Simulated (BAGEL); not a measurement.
# HF/6-31G(d) (density fitting with qzvpp-jkfit, spherical functions) run of C2H6MgO (MgMe(OMe))

What is the electronic atomisation energy of C2H6MgO (MgMe(OMe)) at HF/6-31G* (density fitting with qzvpp-jkfit, spherical functions)? 

The results are computed with BAGEL 1.2.2.

24 further runs of the same task are left out: 24 set aside as unsound or not needed.

## Step 1: The molecule

C2H6MgO has 10 atoms, charge 0, and is taken as a singlet. SMILES: `C[O][Mg][CH3]`. Geometry: a GFN2-xTB relaxation, a rough one for these elements and not checked as a minimum.

Bond lengths: Mg1–C2 2.070 Å, Mg1–O6 1.699 Å, O6–C7 1.384 Å, C2–H3 1.084 Å, C2–H4 1.084 Å, C2–H5 1.083 Å, C7–H8 1.098 Å, C7–H9 1.099 Å, C7–H10 1.098 Å. Some angles: C2–Mg1–O6 133.4°, Mg1–O6–C7 174.2°, Mg1–C2–H3 108.0°, Mg1–C2–H4 108.1°, Mg1–C2–H5 111.7°, O6–C7–H8 110.8°, O6–C7–H9 110.2°, O6–C7–H10 110.7°, H3–C2–H4 109.3°, H3–C2–H5 109.8°.

## Step 2: A single-point energy at HF/6-31G(d) (density fitting with qzvpp-jkfit, spherical functions)

hf.json

```json
{ "bagel": [

{
  "title": "molecule",
  "basis": "6-31gs.json",
  "df_basis": "qzvpp-jkfit",
  "angstrom": true,
  "geometry": [
    { "atom": "Mg", "xyz": [    0.178220,   -1.105610,    0.281940 ] },
    { "atom": "C", "xyz": [    0.048170,   -0.715380,    2.310180 ] },
    { "atom": "H", "xyz": [   -0.912570,   -0.251260,    2.500760 ] },
    { "atom": "H", "xyz": [    0.839480,   -0.022030,    2.571430 ] },
    { "atom": "H", "xyz": [    0.142470,   -1.619750,    2.898580 ] },
    { "atom": "O", "xyz": [    0.055730,   -0.129880,   -1.103860 ] },
    { "atom": "C", "xyz": [   -0.063190,    0.773250,   -2.145650 ] },
    { "atom": "H", "xyz": [   -1.003320,    1.335700,   -2.068860 ] },
    { "atom": "H", "xyz": [   -0.053530,    0.245130,   -3.108910 ] },
    { "atom": "H", "xyz": [    0.768530,    1.489820,   -2.135600 ] }
  ]
},
{
  "title": "hf"
},
{
  "title": "print",
  "file": "orbitals.molden",
  "orbitals": true
}

]}
```

The basis set 6-31G* is read from a file made from the Basis Set Exchange's data (not shown).

Started as:

```bash
BAGEL_NUM_THREADS=1 BAGEL hf.json > hf.out
```

Standard output:

```text
* using 1 threads per process

  ===============================================================
  ===============================================================

  *** Geometry ***

  { "atom" : "Mg", "xyz" : [      0.336787,     -2.089300,      0.532789 ] },
  { "atom" : "C", "xyz" : [      0.091028,     -1.351872,      4.365608 ] },
  { "atom" : "H", "xyz" : [     -1.724507,     -0.474813,      4.725752 ] },
  { "atom" : "H", "xyz" : [      1.586387,     -0.041631,      4.859298 ] },
  { "atom" : "H", "xyz" : [      0.269229,     -3.060884,      5.477522 ] },
  { "atom" : "O", "xyz" : [      0.105314,     -0.245438,     -2.085993 ] },
  { "atom" : "C", "xyz" : [     -0.119412,      1.461231,     -4.054691 ] },
  { "atom" : "H", "xyz" : [     -1.896000,      2.524107,     -3.909579 ] },
  { "atom" : "H", "xyz" : [     -0.101157,      0.463229,     -5.874988 ] },
  { "atom" : "H", "xyz" : [      1.452311,      2.815352,     -4.035699 ] },

  Number of auxiliary basis functions:      447

  Since a DF basis is specified, we compute 2- and 3-index integrals:
    o Being stored without compression. Storage requirement is 0.019 GB

  Number of basis functions:       72
  Number of electrons      :       38

    * METHOD: MOLECULE                             0.21

  *** RHF ***

  === Nuclear Repulsion ===
   136.2296975309

      * DIIS with orbital gradients will be used.

  === RHF iteration (6-31gs.json) ===
      0       -353.45791620          0.02326596           0.04
      1       -353.58873678          0.01640791           0.04
      2       -353.67687960          0.00176673           0.04
      3       -353.67837658          0.00063731           0.04
      4       -353.67855736          0.00009542           0.04
      5       -353.67856619          0.00002453           0.04
      6       -353.67856692          0.00000808           0.04
      7       -353.67856699          0.00000340           0.04
      8       -353.67856700          0.00000093           0.04
      9       -353.67856700          0.00000032           0.04
     10       -353.67856700          0.00000011           0.04
     11       -353.67856700          0.00000003           0.04
     12       -353.67856700          0.00000001           0.04
     13       -353.67856700          0.00000000           0.04
    * SCF iteration converged.

    * Permanent dipole moment:
           (   -0.196392,     1.090706,     0.317898) a.u.

    * METHOD: HF                                   0.69

    * METHOD: PRINT                                0.01

  ===============================================================
```

Wall time 1.2 s (1 thread of Intel Xeon Platinum 8375C at 2.90GHz (Ice Lake), shared host); peak memory 0.094 GiB.

## Step 3: The C atom, same level

input.json

```json
{ "bagel" : [

{
  "title" : "molecule",
  "basis" : "6-31gs.json",
  "df_basis" : "qzvpp-jkfit",
  "angstrom" : true,
  "geometry" : [
    { "atom" : "C", "xyz" : [    0.000000,    0.000000,    0.000000 ] }
  ]
},
{ "title" : "uhf", "nopen" : 2 },
{ "title" : "print", "file" : "orbitals.molden", "orbitals" : true }

]}
```

The basis set 6-31G* is read from a file made from the Basis Set Exchange's data (not shown).

Run the same way, it converges to -37.68057 Eh (log not shown).

## Step 4: The H atom, same level

hf.json

```json
{ "bagel": [

{
  "title": "molecule",
  "basis": "6-31gs.json",
  "df_basis": "qzvpp-jkfit",
  "angstrom": true,
  "geometry": [
    { "atom": "H", "xyz": [    0.000000,    0.000000,    0.000000 ] }
  ]
},
{ "title": "uhf", "nopen": 1 },
{ "title": "print", "file": "orbitals.molden", "orbitals": true }

]}
```

The basis set 6-31G* is read from a file made from the Basis Set Exchange's data (not shown).

Run the same way, it converges to -0.49823 Eh (log not shown).

## Step 5: The Mg atom at the same level

job.json

```json
{ "bagel" : [

{
  "title" : "molecule",
  "basis" : "6-31gs.json",
  "df_basis" : "qzvpp-jkfit",
  "angstrom" : true,
  "geometry" : [
    { "atom" : "Mg", "xyz" : [       0.000000,       0.000000,       0.000000 ] }
  ]
},

{
  "title" : "hf"
},

{
  "title" : "print",
  "file" : "orbitals.molden",
  "orbitals" : true
}

]}
```

The basis set 6-31G* is read from a file made from the Basis Set Exchange's data (not shown).

Run the same way, it converges to -199.59522 Eh (log not shown).

## Step 6: The O atom at the same level

calc.json

```json
{ "bagel": [

{
  "title": "molecule",
  "basis": "6-31gs.json",
  "df_basis": "qzvpp-jkfit",
  "angstrom": true,
  "geometry": [
    { "atom": "O", "xyz": [       0.000000,       0.000000,       0.000000 ] }
  ]
},

{ "title": "uhf", "charge": 0, "nopen": 2 },

{ "title": "print", "file": "orbitals.molden", "orbitals": true }

]}
```

The basis set 6-31G* is read from a file made from the Basis Set Exchange's data (not shown).

Run the same way, it converges to -74.78316 Eh (log not shown).

## Step 7: Outcome

At HF/6-31G* (density fitting with qzvpp-jkfit, spherical functions):

```
                     quantity          value
       molecule: total energy  -353.67857 Eh
      molecule: dipole moment         2.93 D
        molecule: HOMO energy       -9.37 eV
        molecule: LUMO energy        0.81 eV
      molecule: HOMO–LUMO gap       10.18 eV
         C atom: total energy   -37.68057 Eh
        C atom: dipole moment         0.00 D
                 C atom: ⟨S²⟩          2.005
         H atom: total energy    -0.49823 Eh
        H atom: dipole moment         0.00 D
                 H atom: ⟨S²⟩          0.750
        Mg atom: total energy  -199.59522 Eh
       Mg atom: dipole moment         0.00 D
         Mg atom: HOMO energy       -6.87 eV
         Mg atom: LUMO energy        1.25 eV
       Mg atom: HOMO–LUMO gap        8.12 eV
         O atom: total energy   -74.78316 Eh
        O atom: dipole moment         0.00 D
                 O atom: ⟨S²⟩          2.006
electronic atomisation energy      25.841 eV
```

Taking the molecule apart into free atoms costs 25.84 eV (2493 kJ/mol), before zero-point energy and without spin-orbit coupling. Hartree–Fock lacks the correlation of the bonding pairs, which as a rule makes this value much too low; in minimal bases other errors can mask that.
